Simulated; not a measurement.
# CH4FNSSi: two geometries relaxed

Are the two ends of the inversion of the pyramid at N1 separate minima, and which lies lower? Each is relaxed from a guess. SMILES of the start: N[SiH]1SC1F.

All numbers below are computed with an electronic-structure code (RKS PBE0/def2-SVP).

**1. The starting structure**

Bond lengths: N1–Si2 1.688 Å, Si2–S3 2.177 Å, Si2–C4 1.834 Å, S3–C4 1.605 Å, C4–F5 1.376 Å, N1–H6 0.955 Å, N1–H7 1.055 Å, Si2–H8 1.448 Å, C4–H9 1.074 Å. Angles (14 of 16 angles, heavy atoms first): N1–Si2–S3 98.1°, N1–Si2–C4 117.7°, S3–Si2–C4 46.2°, Si2–S3–C4 55.6°, Si2–C4–S3 78.2°, Si2–C4–F5 117.8°, S3–C4–F5 121.5°, N1–Si2–H8 110.8°, S3–Si2–H8 101.4°, C4–Si2–H8 123.4°, Si2–N1–H6 112.1°, Si2–N1–H7 107.5°, Si2–C4–H9 111.8°, S3–C4–H9 118.5°.

Coordinates:

```xyz
9

N    -0.1962    0.7469    1.5020
Si   -0.6353   -0.3917    0.3354
S     1.3444   -0.7638   -0.4890
C     0.0950   -0.2225   -1.3381
F     0.1031    1.0287   -1.9113
H     0.5846    0.4845    1.9847
H     0.0971    1.6250    0.9951
H    -0.9350   -1.6689    0.9494
H    -0.3692   -0.8844   -2.0454
```

**2. End point A**

File input.yaml:

```yaml
crystal:
  periodic: [false, false, false]
  atoms:
    - { symbol: "N", position_ang: [-0.1962, 0.7469, 1.502] }
    - { symbol: Si, position_ang: [-0.6353, -0.3917, 0.3354] }
    - { symbol: S, position_ang: [1.3444, -0.7638, -0.489] }
    - { symbol: C, position_ang: [0.095, -0.2225, -1.3381] }
    - { symbol: F, position_ang: [0.1031, 1.0287, -1.9113] }
    - { symbol: H, position_ang: [0.5846, 0.4845, 1.9847] }
    - { symbol: H, position_ang: [0.0971, 1.625, 0.9951] }
    - { symbol: H, position_ang: [-0.935, -1.6689, 0.9494] }
    - { symbol: H, position_ang: [-0.3692, -0.8844, -2.0454] }
basis:
  gaussian: { orbitals: def2-SVP }
hamiltonian:
  xc: pbe0
relax:
  f_tol: 0.015
  max_steps: 40
```

The run is started by

```
> dft run input.yaml --threads 2 --pin off --max-ram 3072MiB --backend cpu --events-out ev --progress --plain --runs-dir out
```

The log of the run:

```text
Warning: RAYON_NUM_THREADS=2 ignored (pool sized by the plan → 2); use --threads N
The last accepted step is kept in <dir> (removed where the run ends without a failure and the disk answers)
Engine: dft, x86_64-unknown-linux-gnu
Functional definition: PBE0
  parameter a = 0.25
  parameter kappa = 0.804
  parameter beta = 0.06672455060314922
  exchange = (1 - a)*pbe_x(kappa = kappa, mu = beta*pi^2/3) + a*exact_x
  correlation = pbe_c(beta = beta)
1024 factors; integrals over basis functions are off by at most 2.9e-4 eV
mean field evaluation 1: about -23991.8923 eV, gradient 5.5e1 eV
mean field evaluation 2: about -23985.7827 eV, gradient 7.4e1 eV
mean field evaluation 4: about -23998.0564 eV, gradient 3.5e0 eV
mean field evaluation 8: about -23998.1163 eV, gradient 5.1e-2 eV
mean field evaluation 16: about -23998.1163 eV, gradient 5.3e-5 eV
mean field -23998.11632543 eV, -881.9145084519 hartree, gradient 5.3e-5 eV, S^2 0.000000; 0 other end points of the search recorded, 0 dependent functions left out
the calculation of the forces begins
reference -23998.11634701 eV, -881.9145092450 hartree; 28, 28 occupied and 70, 70 virtual orbitals, 1024 factors
relax step   1: F+E_penalty+E_count = -23998.11632543 eV  Δ(F+E_penalty+E_count) = +0.000e0 eV  max|allowed force component| = 5.040e0 eV/Å  Δτ_max = 0.0000 Å  (27 SCF iters, accepted)
these checks for a lower state are left out or cut short: starts, cluster_reference, orbital_swaps, neighbouring_geometries, increment
1024 factors; integrals over basis functions are off by at most 3.5e-4 eV
mean field -23999.13297997 eV, -881.9518698173 hartree, gradient 2.0e-5 eV, S^2 0.000000; 0 other end points of the search recorded, 0 dependent functions left out
the calculation of the forces begins
reference -23999.13300205 eV, -881.9518706286 hartree; 28, 28 occupied and 70, 70 virtual orbitals, 1024 factors
relax step   2: F+E_penalty+E_count = -23999.13297997 eV  Δ(F+E_penalty+E_count) = -1.017e0 eV  max|allowed force component| = 3.284e0 eV/Å  Δτ_max = 0.1949 Å  (30 SCF iters, accepted)
these checks for a lower state are left out or cut short: starts, cluster_reference, orbital_swaps, neighbouring_geometries, increment
1024 factors; integrals over basis functions are off by at most 3.9e-4 eV
mean field -23999.64180970 eV, -881.9705689649 hartree, gradient 1.5e-5 eV, S^2 0.000000; 0 other end points of the search recorded, 0 dependent functions left out
the calculation of the forces begins
reference -23999.64183218 eV, -881.9705697912 hartree; 28, 28 occupied and 70, 70 virtual orbitals, 1024 factors
relax step   3: F+E_penalty+E_count = -23999.64180970 eV  Δ(F+E_penalty+E_count) = -5.088e-1 eV  max|allowed force component| = 1.205e0 eV/Å  Δτ_max = 0.1947 Å  (29 SCF iters, accepted)
these checks for a lower state are left out or cut short: starts, cluster_reference, orbital_swaps, neighbouring_geometries, increment
1024 factors; integrals over basis functions are off by at most 4.6e-4 eV
mean field evaluation 32: about -23999.3023 eV, gradient 1.1e1 eV
mean field -23999.76249286 eV, -881.9750039892 hartree, gradient 1.6e-5 eV, S^2 0.000000; 0 other end points of the search recorded, 0 dependent functions left out
the calculation of the forces begins
reference -23999.76251565 eV, -881.9750048267 hartree; 28, 28 occupied and 70, 70 virtual orbitals, 1024 factors
relax step   4: F+E_penalty+E_count = -23999.76249286 eV  Δ(F+E_penalty+E_count) = -1.207e-1 eV  max|allowed force component| = 9.808e-1 eV/Å  Δτ_max = 0.1709 Å  (29 SCF iters, accepted)
these checks for a lower state are left out or cut short: starts, cluster_reference, orbital_swaps, neighbouring_geometries, increment
1024 factors; integrals over basis functions are off by at most 5.8e-4 eV
mean field -23999.73362859 eV, -881.9739432469 hartree, gradient 1.1e-5 eV, S^2 0.000000; 0 other end points of the search recorded, 0 dependent functions left out
the calculation of the forces begins
reference -23999.73365120 eV, -881.9739440777 hartree; 28, 28 occupied and 70, 70 virtual orbitals, 1024 factors
relax step   5: F+E_penalty+E_count = -23999.73362859 eV  Δ(F+E_penalty+E_count) = +2.886e-2 eV  max|allowed force component| = 1.011e0 eV/Å  Δτ_max = 0.2000 Å  (30 SCF iters, rejected (line search))
these checks for a lower state are left out or cut short: starts, cluster_reference, orbital_swaps, neighbouring_geometries, increment
1024 factors; integrals over basis functions are off by at most 5.4e-4 eV
mean field -23999.84475652 eV, -881.9780271230 hartree, gradient 8.0e-6 eV, S^2 0.000000; 0 other end points of the search recorded, 0 dependent functions left out
the calculation of the forces begins
reference -23999.84477926 eV, -881.9780279587 hartree; 28, 28 occupied and 70, 70 virtual orbitals, 1024 factors
relax step   6: F+E_penalty+E_count = -23999.84475652 eV  Δ(F+E_penalty+E_count) = -8.226e-2 eV  max|allowed force component| = 4.497e-1 eV/Å  Δτ_max = 0.0974 Å  (29 SCF iters, accepted)
these checks for a lower state are left out or cut short: starts, cluster_reference, orbital_swaps, neighbouring_geometries, increment
1024 factors; integrals over basis functions are off by at most 5.7e-4 eV
mean field -23999.86199234 eV, -881.9786605279 hartree, gradient 1.3e-5 eV, S^2 0.000000; 0 other end points of the search recorded, 0 dependent functions left out
the calculation of the forces begins
reference -23999.86201502 eV, -881.9786613611 hartree; 28, 28 occupied and 70, 70 virtual orbitals, 1024 factors
relax step   7: F+E_penalty+E_count = -23999.86199234 eV  Δ(F+E_penalty+E_count) = -1.724e-2 eV  max|allowed force component| = 3.419e-1 eV/Å  Δτ_max = 0.0915 Å  (29 SCF iters, accepted)
these checks for a lower state are left out or cut short: starts, cluster_reference, orbital_swaps, neighbouring_geometries, increment
1024 factors; integrals over basis functions are off by at most 6.1e-4 eV
mean field evaluation 64: about -23999.8637 eV, gradient 4.0e-4 eV
mean field -23999.86371349 eV, -881.9787237790 hartree, gradient 1.4e-5 eV, S^2 0.000000; 0 other end points of the search recorded, 0 dependent functions left out
the calculation of the forces begins
reference -23999.86373606 eV, -881.9787246083 hartree; 28, 28 occupied and 70, 70 virtual orbitals, 1024 factors
relax step   8: F+E_penalty+E_count = -23999.86371349 eV  Δ(F+E_penalty+E_count) = -1.721e-3 eV  max|allowed force component| = 2.363e-1 eV/Å  Δτ_max = 0.1500 Å  (28 SCF iters, accepted)
these checks for a lower state are left out or cut short: starts, cluster_reference, orbital_swaps, neighbouring_geometries, increment
1024 factors; integrals over basis functions are off by at most 5.8e-4 eV
mean field -23999.87010804 eV, -881.9789587742 hartree, gradient 1.1e-5 eV, S^2 0.000000; 0 other end points of the search recorded, 0 dependent functions left out
the calculation of the forces begins
reference -23999.87013046 eV, -881.9789595982 hartree; 28, 28 occupied and 70, 70 virtual orbitals, 1024 factors
relax step   9: F+E_penalty+E_count = -23999.87010804 eV  Δ(F+E_penalty+E_count) = -6.395e-3 eV  max|allowed force component| = 6.513e-1 eV/Å  Δτ_max = 0.0653 Å  (29 SCF iters, accepted)
these checks for a lower state are left out or cut short: starts, cluster_reference, orbital_swaps, neighbouring_geometries, increment
1024 factors; integrals over basis functions are off by at most 5.9e-4 eV
mean field -23999.87200949 eV, -881.9790286512 hartree, gradient 1.0e-5 eV, S^2 0.000000; 0 other end points of the search recorded, 0 dependent functions left out
the calculation of the forces begins
reference -23999.87203184 eV, -881.9790294727 hartree; 28, 28 occupied and 70, 70 virtual orbitals, 1024 factors
relax step  10: F+E_penalty+E_count = -23999.87200949 eV  Δ(F+E_penalty+E_count) = -1.901e-3 eV  max|allowed force component| = 5.999e-1 eV/Å  Δτ_max = 0.0358 Å  (30 SCF iters, accepted)
these checks for a lower state are left out or cut short: starts, cluster_reference, orbital_swaps, neighbouring_geometries, increment
1024 factors; integrals over basis functions are off by at most 6.4e-4 eV
mean field -23999.87015914 eV, -881.9789606522 hartree, gradient 1.3e-5 eV, S^2 0.000000; 0 other end points of the search recorded, 0 dependent functions left out
the calculation of the forces begins
reference -23999.87018152 eV, -881.9789614746 hartree; 28, 28 occupied and 70, 70 virtual orbitals, 1024 factors
relax step  11: F+E_penalty+E_count = -23999.87015914 eV  Δ(F+E_penalty+E_count) = +1.850e-3 eV  max|allowed force component| = 7.013e-1 eV/Å  Δτ_max = 0.0890 Å  (29 SCF iters, rejected (line search))
these checks for a lower state are left out or cut short: starts, cluster_reference, orbital_swaps, neighbouring_geometries, increment
1024 factors; integrals over basis functions are off by at most 6.1e-4 eV
mean field -23999.87715953 eV, -881.9792179119 hartree, gradient 1.0e-5 eV, S^2 0.000000; 0 other end points of the search recorded, 0 dependent functions left out
the calculation of the forces begins
reference -23999.87718184 eV, -881.9792187317 hartree; 28, 28 occupied and 70, 70 virtual orbitals, 1024 factors
relax step  12: F+E_penalty+E_count = -23999.87715953 eV  Δ(F+E_penalty+E_count) = -5.150e-3 eV  max|allowed force component| = 2.406e-1 eV/Å  Δτ_max = 0.0439 Å  (29 SCF iters, accepted)
these checks for a lower state are left out or cut short: starts, cluster_reference, orbital_swaps, neighbouring_geometries, increment
1024 factors; integrals over basis functions are off by at most 6.4e-4 eV
mean field evaluation 96: about -23999.8563 eV, gradient 3.5e-2 eV
mean field -23999.87690493 eV, -881.9792085555 hartree, gradient 1.1e-5 eV, S^2 0.000000; 0 other end points of the search recorded, 0 dependent functions left out
the calculation of the forces begins
reference -23999.87692722 eV, -881.9792093746 hartree; 28, 28 occupied and 70, 70 virtual orbitals, 1024 factors
relax step  13: F+E_penalty+E_count = -23999.87690493 eV  Δ(F+E_penalty+E_count) = +2.546e-4 eV  max|allowed force component| = 3.088e-1 eV/Å  Δτ_max = 0.0686 Å  (29 SCF iters, rejected (line search))
these checks for a lower state are left out or cut short: starts, cluster_reference, orbital_swaps, neighbouring_geometries, increment
1024 factors; integrals over basis functions are off by at most 6.2e-4 eV
mean field -23999.87821050 eV, -881.9792565343 hartree, gradient 9.8e-6 eV, S^2 0.000000; 0 other end points of the search recorded, 0 dependent functions left out
the calculation of the forces begins
reference -23999.87823282 eV, -881.9792573545 hartree; 28, 28 occupied and 70, 70 virtual orbitals, 1024 factors
relax step  14: F+E_penalty+E_count = -23999.87821050 eV  Δ(F+E_penalty+E_count) = -1.051e-3 eV  max|allowed force component| = 3.186e-2 eV/Å  Δτ_max = 0.0259 Å  (30 SCF iters, accepted)
these checks for a lower state are left out or cut short: starts, cluster_reference, orbital_swaps, neighbouring_geometries, increment
1024 factors; integrals over basis functions are off by at most 6.2e-4 eV
mean field -23999.87841615 eV, -881.9792640918 hartree, gradient 9.9e-6 eV, S^2 0.000000; 0 other end points of the search recorded, 0 dependent functions left out
the calculation of the forces begins
reference -23999.87843845 eV, -881.9792649111 hartree; 28, 28 occupied and 70, 70 virtual orbitals, 1024 factors
relax step  15: F+E_penalty+E_count = -23999.87841615 eV  Δ(F+E_penalty+E_count) = -2.057e-4 eV  max|allowed force component| = 3.208e-2 eV/Å  Δτ_max = 0.0136 Å  (30 SCF iters, accepted)
these checks for a lower state are left out or cut short: starts, cluster_reference, orbital_swaps, neighbouring_geometries, increment
1024 factors; integrals over basis functions are off by at most 6.2e-4 eV
mean field -23999.87843973 eV, -881.9792649583 hartree, gradient 8.6e-6 eV, S^2 0.000000; 0 other end points of the search recorded, 0 dependent functions left out
the calculation of the forces begins
reference -23999.87846203 eV, -881.9792657777 hartree; 28, 28 occupied and 70, 70 virtual orbitals, 1024 factors
relax step  16: F+E_penalty+E_count = -23999.87843973 eV  Δ(F+E_penalty+E_count) = -2.358e-5 eV  max|allowed force component| = 3.220e-3 eV/Å  Δτ_max = 0.0026 Å  (24 SCF iters, accepted)
1024 factors; integrals over basis functions are off by at most 6.2e-4 eV
mean field evaluation 128: about -23999.8561 eV, gradient 8.3e-1 eV
mean field -23999.87843973 eV, -881.9792649583 hartree, gradient 8.6e-6 eV, S^2 0.000000; 1 other end points of the search recorded, 0 dependent functions left out
the calculation of the forces begins
reference -23999.87846203 eV, -881.9792657777 hartree; 28, 28 occupied and 70, 70 virtual orbitals, 1024 factors
Total energy: -23999.87846203 eV, -881.9792657777 hartree
Atom 0 at    -0.134816     0.824563     1.410027 Å, force     0.003134     0.002478     0.003012 eV/Å
Atom 1 at    -0.121104    -0.551728     0.399228 Å, force    -0.000514    -0.001563    -0.001032 eV/Å
Atom 2 at     1.500499    -1.099096    -0.855928 Å, force     0.000008     0.001280     0.001144 eV/Å
Atom 3 at    -0.049798    -0.240210    -1.425246 Å, force    -0.002385     0.000427    -0.003220 eV/Å
Atom 4 at     0.132563     1.047250    -1.840801 Å, force     0.001076    -0.002039     0.002133 eV/Å
Atom 5 at    -0.004489     0.737566     2.411683 Å, force    -0.001344    -0.000579    -0.003074 eV/Å
Atom 6 at     0.248485     1.695081     1.055415 Å, force    -0.000979    -0.000979     0.000245 eV/Å
Atom 7 at    -0.895670    -1.649854     1.023478 Å, force     0.000707     0.000551     0.000223 eV/Å
Atom 8 at    -0.587170    -0.809773    -2.195056 Å, force     0.000299     0.000424     0.000569 eV/Å
Dipole moment:    -0.238758     0.045564     0.501748 e Å
```

Wall time 37 s (2 threads of Intel Xeon Platinum 8375C at 2.90GHz (Ice Lake), shared host); peak memory 0.24 GiB.

The steps of the relaxation:

```tsv
step	energy from step 1 (eV)	largest force component (eV/Å)
1	0.0000	5.0396
2	-1.0167	3.2835
3	-1.5255	1.2047
4	-1.6462	0.9808
5x	-1.6173	1.0110
6	-1.7284	0.4497
7	-1.7457	0.3419
8	-1.7474	0.2363
9	-1.7538	0.6513
10	-1.7557	0.5999
11x	-1.7538	0.7013
12	-1.7608	0.2406
13x	-1.7606	0.3088
14	-1.7619	0.0319
15	-1.7621	0.0321
16	-1.7621	0.0032
```

Step 1 is the start. 3 steps were tried and not accepted (marked x).

After: Bond lengths: N1–Si2 1.708 Å, Si2–S3 2.122 Å, Si2–C4 1.852 Å, S3–C4 1.862 Å, C4–F5 1.365 Å, N1–H6 1.014 Å, N1–H7 1.015 Å, Si2–H8 1.482 Å, C4–H9 1.098 Å. Angles (14 of 16 angles, heavy atoms first): N1–Si2–S3 124.3°, N1–Si2–C4 116.6°, S3–Si2–C4 55.4°, Si2–S3–C4 54.9°, Si2–C4–S3 69.7°, Si2–C4–F5 117.6°, S3–C4–F5 114.6°, N1–Si2–H8 110.1°, S3–Si2–H8 117.2°, C4–Si2–H8 124.0°, Si2–N1–H6 121.0°, Si2–N1–H7 118.8°, Si2–C4–H9 125.8°, S3–C4–H9 112.5°.

[end of part 1 of 2]
